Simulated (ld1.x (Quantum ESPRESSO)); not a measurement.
# A TM potential for neodymium, from input to tests, part 2 of 2

Aim: build the potential from the settings below, then test how well it stands in for the atom: other configurations, scattering, ghost states and the plane-wave cutoff that it needs.

ld1.x (Quantum ESPRESSO) 7.5; PBE, scalar-relativistic. Step numbers count through all parts.

**3. Configuration tests**

File Nd.test.in:

```
 &input
   title='Nd', zed=60., rel=1, dft='PBE', iswitch=2,
   config='[Xe] 4f4 5d0 6s2 6p0'
 /
 &test
   file_pseudo='Nd.UPF', nconf=8,
   configts(1)='4f4 5d0 6s2 6p0',
   configts(2)='4f4 5d0 6s1 6p0',
   configts(3)='4f4 5d0 6s0 6p0',
   configts(4)='4f3 5d0 6s0 6p0',
   configts(5)='4f4 5d0 6s0 6p2',
   configts(6)='4f5 5d0 6s0 6p0',
   configts(7)='4f4 5d0 6s1 6p1',
   configts(8)='4f3 5d1 6s1 6p0'
 /
```

The run is started by

```console
$ ld1.x < Nd.test.in > Nd.test.out
```

Nd.test.out, the pseudopotential blocks, each with the warnings that came before it:

```text
     BEWARE! Errors in PS-KS equations
     ---------------------- Testing the pseudopotential ----------------------

     Nd
     scalar relativistic calculation

     atomic number is 60.00   valence charge is  6.00
     dft =PBE   lsd =0 sic =0 latt =0  beta=0.20 tr2=1.0E-14
     mesh =1257 r(mesh) = 100.04854 xmin = -7.00 dx = 0.01250

     n l     nl             e AE (Ry)        e PS (Ry)    De AE-PS (Ry)
     4 3     4F   1( 4.00)       -0.12871       -0.12870       -0.00000
     3 2     5D   1( 0.00)       -0.14092       -0.14092       -0.00000
     1 0     6S   1( 2.00)       -0.25737       -0.25737        0.00000
     2 1     6P   1( 0.00)       -0.09054       -0.09054        0.00000

     eps = 7.1E-15  iter =  6

     Etot =  -19247.976098 Ry,   -9623.988049 Ha, -261882.056035 eV
     Etotps =   -29.199603 Ry,     -14.599801 Ha,    -397.280831 eV

     Ekin =      75.675927 Ry,      37.837963 Ha,    1029.623436 eV
     Encl =     -33.058101 Ry,     -16.529051 Ha,    -449.778382 eV
     Ehrt =      17.687790 Ry,       8.843895 Ha,     240.654648 eV
     Ecxc =     -18.583337 Ry,      -9.291669 Ha,    -252.839184 eV
     (Ecc =     -11.121828 Ry,      -5.560914 Ha,    -151.320178 eV)
     Epseu=     -70.921881 Ry,     -35.460941 Ha,    -964.941349 eV

     ---------------------- End of pseudopotential test ----------------------

     BEWARE! Errors in PS-KS equations
     Warning: n=1, l=0 expected 0 nodes, found 1
     Warning: n=3, l=2 expected 0 nodes, found 1
     Warning: n=4, l=3 expected 0 nodes, found 1
     ---------------------- Testing the pseudopotential ----------------------

     Nd
     scalar relativistic calculation

     atomic number is 60.00   valence charge is  6.00
     dft =PBE   lsd =0 sic =0 latt =0  beta=0.20 tr2=1.0E-14
     mesh =1257 r(mesh) = 100.04854 xmin = -7.00 dx = 0.01250

     n l     nl             e AE (Ry)        e PS (Ry)    De AE-PS (Ry)
     4 3     4F   1( 4.00)       -0.56207       -1.08092        0.51884  !
     3 2     5D   1( 0.00)       -0.53759       -0.53759        0.00000
     1 0     6S   1( 1.00)       -0.60255       -1.17566        0.57311  !
     2 1     6P   1( 0.00)       -0.38499       -0.33988       -0.04511  !

     eps = 8.1E-16  iter = 33

     Etot =  -19247.549946 Ry,   -9623.774973 Ha, -261876.257938 eV
     Etotps =   -29.151489 Ry,     -14.575745 Ha,    -396.626215 eV
     dEtot_ae =       0.426152 Ry
     dEtot_ps =       0.048113 Ry,   Delta E=       0.378039 Ry

     Ekin =      75.118485 Ry,      37.559243 Ha,    1022.039061 eV
     Encl =     -27.728731 Ry,     -13.864365 Ha,    -377.268598 eV
     Ehrt =      13.063587 Ry,       6.531793 Ha,     177.739155 eV
     Ecxc =     -18.017970 Ry,      -9.008985 Ha,    -245.146968 eV
     (Ecc =     -11.121828 Ry,      -5.560914 Ha,    -151.320178 eV)
     Epseu=     -71.586861 Ry,     -35.793431 Ha,    -973.988864 eV

     ---------------------- End of pseudopotential test ----------------------

     ---------------------- Testing the pseudopotential ----------------------

     Nd
     scalar relativistic calculation

     atomic number is 60.00   valence charge is  6.00
     dft =PBE   lsd =0 sic =0 latt =0  beta=0.20 tr2=1.0E-14
     mesh =1257 r(mesh) = 100.04854 xmin = -7.00 dx = 0.01250

     n l     nl             e AE (Ry)        e PS (Ry)    De AE-PS (Ry)
     4 3     4F   1( 4.00)       -1.07123       -1.08092        0.00969  !
     3 2     5D   1( 0.00)       -0.99726       -1.00496        0.00770  !
     1 0     6S   1( 0.00)       -0.98448       -1.17597        0.19149  !
     2 1     6P   1( 0.00)       -0.70745       -0.72090        0.01345  !

     eps = 4.1E-16  iter =  9

     Etot =  -19246.757139 Ry,   -9623.378569 Ha, -261865.471244 eV
     Etotps =   -27.975825 Ry,     -13.987913 Ha,    -380.630490 eV
     dEtot_ae =       1.218960 Ry
     dEtot_ps =       1.223778 Ry,   Delta E=      -0.004818 Ry

     Ekin =      76.294150 Ry,      38.147075 Ha,    1038.034789 eV
     Encl =     -27.728731 Ry,     -13.864365 Ha,    -377.268599 eV
     Ehrt =      13.063587 Ry,       6.531794 Ha,     177.739156 eV
     Ecxc =     -18.017970 Ry,      -9.008985 Ha,    -245.146969 eV
     (Ecc =     -11.121828 Ry,      -5.560914 Ha,    -151.320178 eV)
     Epseu=     -71.586861 Ry,     -35.793431 Ha,    -973.988868 eV

     ---------------------- End of pseudopotential test ----------------------

     ---------------------- Testing the pseudopotential ----------------------

     Nd
     scalar relativistic calculation

     atomic number is 60.00   valence charge is  6.00
     dft =PBE   lsd =0 sic =0 latt =0  beta=0.20 tr2=1.0E-14
     mesh =1257 r(mesh) = 100.04854 xmin = -7.00 dx = 0.01250

     n l     nl             e AE (Ry)        e PS (Ry)    De AE-PS (Ry)
     4 3     4F   1( 3.00)       -2.26253       -2.54022        0.27769  !
     3 2     5D   1( 0.00)       -1.77290       -1.85307        0.08017  !
     1 0     6S   1( 0.00)       -1.56798       -1.56798        0.00000
     2 1     6P   1( 0.00)       -1.21126       -1.31982        0.10856  !

     eps = 5.3E-15  iter =  7

     Etot =  -19245.107187 Ry,   -9622.553593 Ha, -261843.022501 eV
     Etotps =   -26.183805 Ry,     -13.091902 Ha,    -356.248815 eV
     dEtot_ae =       2.868912 Ry
     dEtot_ps =       3.015798 Ry,   Delta E=      -0.146886 Ry

     Ekin =      60.851543 Ry,      30.425772 Ha,     827.927425 eV
     Encl =     -21.363090 Ry,     -10.681545 Ha,    -290.659643 eV
     Ehrt =       7.796061 Ry,       3.898031 Ha,     106.070814 eV
     Ecxc =     -16.382961 Ry,      -8.191480 Ha,    -222.901535 eV
     (Ecc =     -11.121828 Ry,      -5.560914 Ha,    -151.320178 eV)
     Epseu=     -57.085359 Ry,     -28.542679 Ha,    -776.685876 eV

     ---------------------- End of pseudopotential test ----------------------

     ---------------------- Testing the pseudopotential ----------------------

     Nd
     scalar relativistic calculation

     atomic number is 60.00   valence charge is  6.00
     dft =PBE   lsd =0 sic =0 latt =0  beta=0.20 tr2=1.0E-14
     mesh =1257 r(mesh) = 100.04854 xmin = -7.00 dx = 0.01250

     n l     nl             e AE (Ry)        e PS (Ry)    De AE-PS (Ry)
     4 3     4F   1( 4.00)       -0.29599       -0.30207        0.00608  !
     3 2     5D   1( 0.00)       -0.26891       -0.27177        0.00286
     1 0     6S   1( 0.00)       -0.34713       -0.39621        0.04908  !
     2 1     6P   1( 2.00)       -0.16395       -0.16345       -0.00050

     eps = 7.7E-15  iter = 16

     Etot =  -19247.625972 Ry,   -9623.812986 Ha, -261877.292326 eV
     Etotps =   -28.847830 Ry,     -14.423915 Ha,    -392.494724 eV
     dEtot_ae =       0.350126 Ry
     dEtot_ps =       0.351772 Ry,   Delta E=      -0.001646 Ry

     Ekin =      76.241856 Ry,      38.120928 Ha,    1037.323294 eV
     Encl =     -32.260345 Ry,     -16.130172 Ha,    -438.924353 eV
     Ehrt =      16.820848 Ry,       8.410424 Ha,     228.859300 eV
     Ecxc =     -18.450583 Ry,      -9.225291 Ha,    -251.032964 eV
     (Ecc =     -11.121828 Ry,      -5.560914 Ha,    -151.320178 eV)
     Epseu=     -71.199607 Ry,     -35.599803 Ha,    -968.720001 eV

     ---------------------- End of pseudopotential test ----------------------

     BEWARE! Errors in PS-KS equations
     Warning: n=2, l=1 expected 0 nodes, found 1
     ---------------------- Testing the pseudopotential ----------------------

     Nd
     scalar relativistic calculation

     atomic number is 60.00   valence charge is  6.00
     dft =PBE   lsd =0 sic =0 latt =0  beta=0.20 tr2=1.0E-14
     mesh =1257 r(mesh) = 100.04854 xmin = -7.00 dx = 0.01250

     n l     nl             e AE (Ry)        e PS (Ry)    De AE-PS (Ry)
     4 3     4F   1( 5.00)       -0.21911       -0.02648       -0.19263  !
     3 2     5D   1( 0.00)       -0.40307       -0.40307        0.00000
     1 0     6S   1( 0.00)       -0.52008       -0.52008        0.00000
     2 1     6P   1( 0.00)       -0.32879       -0.32879        0.00000

     eps = 1.8E-28  iter =  7

     Etot =  -19247.361664 Ry,   -9623.680832 Ha, -261873.696223 eV
     Etotps =   -11.254208 Ry,      -5.627104 Ha,    -153.121303 eV
     dEtot_ae =       0.614435 Ry
     dEtot_ps =      17.945394 Ry,   Delta E=     -17.330960 Ry

     Ekin =      -0.132380 Ry,      -0.066190 Ha,      -1.801126 eV
     Encl =       0.000000 Ry,       0.000000 Ha,       0.000000 eV
     Ehrt =       0.000000 Ry,       0.000000 Ha,       0.000000 eV
     Ecxc =     -11.121828 Ry,      -5.560914 Ha,    -151.320178 eV
     (Ecc =     -11.121828 Ry,      -5.560914 Ha,    -151.320178 eV)

     ---------------------- End of pseudopotential test ----------------------

     Warning: convergence not achieved
     ---------------------- Testing the pseudopotential ----------------------

     Nd
     scalar relativistic calculation

     atomic number is 60.00   valence charge is  6.00
     dft =PBE   lsd =0 sic =0 latt =0  beta=0.20 tr2=1.0E-14
     mesh =1257 r(mesh) = 100.04854 xmin = -7.00 dx = 0.01250

     n l     nl             e AE (Ry)        e PS (Ry)    De AE-PS (Ry)
     4 3     4F   1( 4.00)       -0.21554       -0.00164       -0.21390  !
     3 2     5D   1( 0.00)       -0.20814       -0.20814        0.00000
     1 0     6S   1( 1.00)       -0.30609       -0.27069       -0.03540  !
     2 1     6P   1( 1.00)       -0.13081       -0.07394       -0.05688  !

     eps = 6.0E-01  iter =201

     Etot =  -19247.805062 Ry,   -9623.902531 Ha, -261879.728970 eV
     Etotps =   -11.732541 Ry,      -5.866270 Ha,    -159.629350 eV
     dEtot_ae =       0.171036 Ry
     dEtot_ps =      17.467062 Ry,   Delta E=     -17.296026 Ry

     Ekin =       3.674663 Ry,       1.837332 Ha,      49.996342 eV
     Encl =      -3.916070 Ry,      -1.958035 Ha,     -53.280842 eV
     Ehrt =       0.300571 Ry,       0.150285 Ha,       4.089476 eV
     Ecxc =     -11.791706 Ry,      -5.895853 Ha,    -160.434327 eV
     (Ecc =     -11.121828 Ry,      -5.560914 Ha,    -151.320178 eV)

     ---------------------- End of pseudopotential test ----------------------

     BEWARE! Errors in PS-KS equations
     ---------------------- Testing the pseudopotential ----------------------

     Nd
     scalar relativistic calculation

     atomic number is 60.00   valence charge is  6.00
     dft =PBE   lsd =0 sic =0 latt =0  beta=0.20 tr2=1.0E-14
     mesh =1257 r(mesh) = 100.04854 xmin = -7.00 dx = 0.01250

     n l     nl             e AE (Ry)        e PS (Ry)    De AE-PS (Ry)
     4 3     4F   1( 3.00)       -0.95286       -1.22036        0.26750  !
     3 2     5D   1( 1.00)       -0.63002       -0.76961        0.13959  !
     1 0     6S   1( 1.00)       -0.64383       -0.64383        0.00000
     2 1     6P   1( 0.00)       -0.40848       -0.40848        0.00000

     eps = 1.2E-25  iter =  6

     Etot =  -19247.380659 Ry,   -9623.690329 Ha, -261873.954664 eV
     Etotps =   -16.196341 Ry,      -8.098171 Ha,    -220.362447 eV
     dEtot_ae =       0.595440 Ry
     dEtot_ps =      13.003261 Ry,   Delta E=     -12.407822 Ry

     Ekin =      -5.074513 Ry,      -2.537257 Ha,     -69.042269 eV
     Encl =       0.000000 Ry,       0.000000 Ha,       0.000000 eV
     Ehrt =       0.000000 Ry,       0.000000 Ha,       0.000000 eV
     Ecxc =     -11.121828 Ry,      -5.560914 Ha,    -151.320178 eV
     (Ecc =     -11.121828 Ry,      -5.560914 Ha,    -151.320178 eV)

     ---------------------- End of pseudopotential test ----------------------
```

4 tests gave no usable energy difference (4f4 5d0 6s1 6p0; 4f5 5d0 6s0 6p0; 4f4 5d0 6s1 6p1; 4f3 5d1 6s1 6p0).

Excitation and ionisation energies from 4f4 5d0 6s2 6p0, with the error of the potential.

```tsv
valence configuration	charge	ΔE all-electron (eV)	error AE − PS (meV)
4f4 5d0 6s0 6p0	+2	16.585	-66
4f3 5d0 6s0 6p0	+3	39.034	-1998
4f4 5d0 6s0 6p2	0	4.764	-22
```

**4. Logarithmic derivatives**

Taken from the files of the generation run. The phase is arctan(r·u′/u) with u = r·R, unwrapped, with energies in Ry. A pole is an energy at which the radial function vanishes at the test radius. The pseudo phase is shifted by a multiple of π to meet the all-electron one at the reference energy. Levels narrower than the energy grid can be missing from the poles. The last column is the largest difference on the grid between −1 and +1 Ry.

```tsv
channel	radius (bohr)	reference (Ry)	poles AE	poles PS	window around the reference with phases within 0.05 rad (Ry)	largest difference near zero (rad)
s	4.10	-0.26	0.60, 4.32	-0.40, 0.79, 4.50	-0.3 to 0.9	3.112
p	4.10	-0.09	-1.60, 1.30	0.88, 2.87	-1.5 to 0.2	0.108
d	4.10	-0.14	0.11, 2.64	0.13, 3.82	below 0.4	0.258
f	4.10	-0.13	-0.11, 1.79, 4.70	-0.11, 3.10	-0.1 to 0.0	1.369
```

Phases (rad) along the scan:

```csv
E (Ry),s AE,s PS,p AE,p PS
-2.00,1.372,4.510,1.369,-1.757
-1.52,1.329,4.463,-1.727,-1.788
-1.04,1.239,4.365,-1.826,-1.842
-0.56,0.909,3.968,-1.948,-1.957
-0.08,-1.041,-1.013,-2.432,-2.432
0.40,-1.506,-1.467,-4.221,-4.299
0.88,-1.637,-1.587,-4.604,-4.712
1.36,-1.749,-1.662,-4.725,-5.080
1.84,-1.991,-1.746,-4.809,-7.481
2.32,-3.586,-1.924,-4.925,-7.759
2.80,-4.447,-3.064,-5.308,-7.844
3.28,-4.598,-4.407,-7.253,-7.906
3.76,-4.664,-4.600,-7.660,-7.986
4.24,-4.706,-4.680,-7.764,-8.217
4.72,-4.742,-4.738,-7.816,-10.362
```

**5. Plane-wave convergence, by spherical Bessel functions**

A separate test, outside the generator: the pseudo-atom's Hamiltonian at the reference potential is diagonalised in spherical Bessel functions j_l(qr) that vanish at 20 bohr, with q² up to the cutoff.

All-electron valence levels (Ry): 6s -0.2574, 5d -0.1409, 4f -0.1287, 6p -0.0905. The lowest levels of each channel (Ry) by cutoff; the last column sums, over occupied levels, occupation times the distance from the level at 400 Ry. A positive value at high cutoff is not a bound level.

```csv
cutoff (Ry),s #1,s #2,d #1,f #1,p #1,Σ f·Δε (mRy)
8,-0.4045,-0.2572,-0.1165,0.0894,-0.0904,872.7
21,-0.4096,-0.2574,-0.1409,0.0894,-0.0905,872.5
45,-0.4099,-0.2574,-0.1409,0.0894,-0.0905,872.4
80,-0.4099,-0.2574,-0.1409,0.0891,-0.0905,871.4
140,-0.4099,-0.2574,-0.1409,-0.1267,-0.0905,8.0
200,-0.4099,-0.2574,-0.1409,-0.1285,-0.0905,0.9
260,-0.4099,-0.2574,-0.1409,-0.1287,-0.0905,0.0
400,-0.4099,-0.2574,-0.1409,-0.1287,-0.0905,0.0
```

The sum stays within 10 mRy from 140 Ry and within 1 mRy from 200 Ry. The sum leaves out empty levels, which can need more. Ghost test: ghost state, bound below the all-electron valence or empty levels of the same l: s at -5.6 eV.

**6. What came out**

The summary covers parts 1 to 2.

| quantity | value |
| --- | --- |
| cutoffs for 10 and 1 mRy, occupied levels | 140 Ry and 200 Ry |
| bound ghosts | s at -5.58 eV |
| largest test error (AE − PS) | -1998 meV, for 4f3 5d0 6s0 6p0 (4 tests unsolved) |
| largest phase difference near zero energy, channels read | 3.112 rad |

What this shows: It has a bound ghost (s), a state that the atom doesn't have, and that rules the file out. The worst unpolarised test, 4f3 5d0 6s0 6p0, is off by 1998 meV on 39.0 eV; by total energies transferability rates as poor. Of the tests 4 gave no usable energy difference, which is a warning in itself. The potential is very hard: the looser tolerance needs 140 Ry. The slowest occupied level is 4f: taken alone it needs 160 Ry to come within 1 mRy, against 6 Ry or less for 6s. Of the channels read, s scatters worst near zero energy, by up to 3.11 rad. A step near π is an extra or missing state, not a misfit of shape. The pseudo curves have a pole with no partner nearby in the atom's: s at -0.40 Ry.

The run behind this needed 3.9 s (wall time) on one thread of Arm Neoverse V1. The machine was shared with other jobs, which can slow a run.
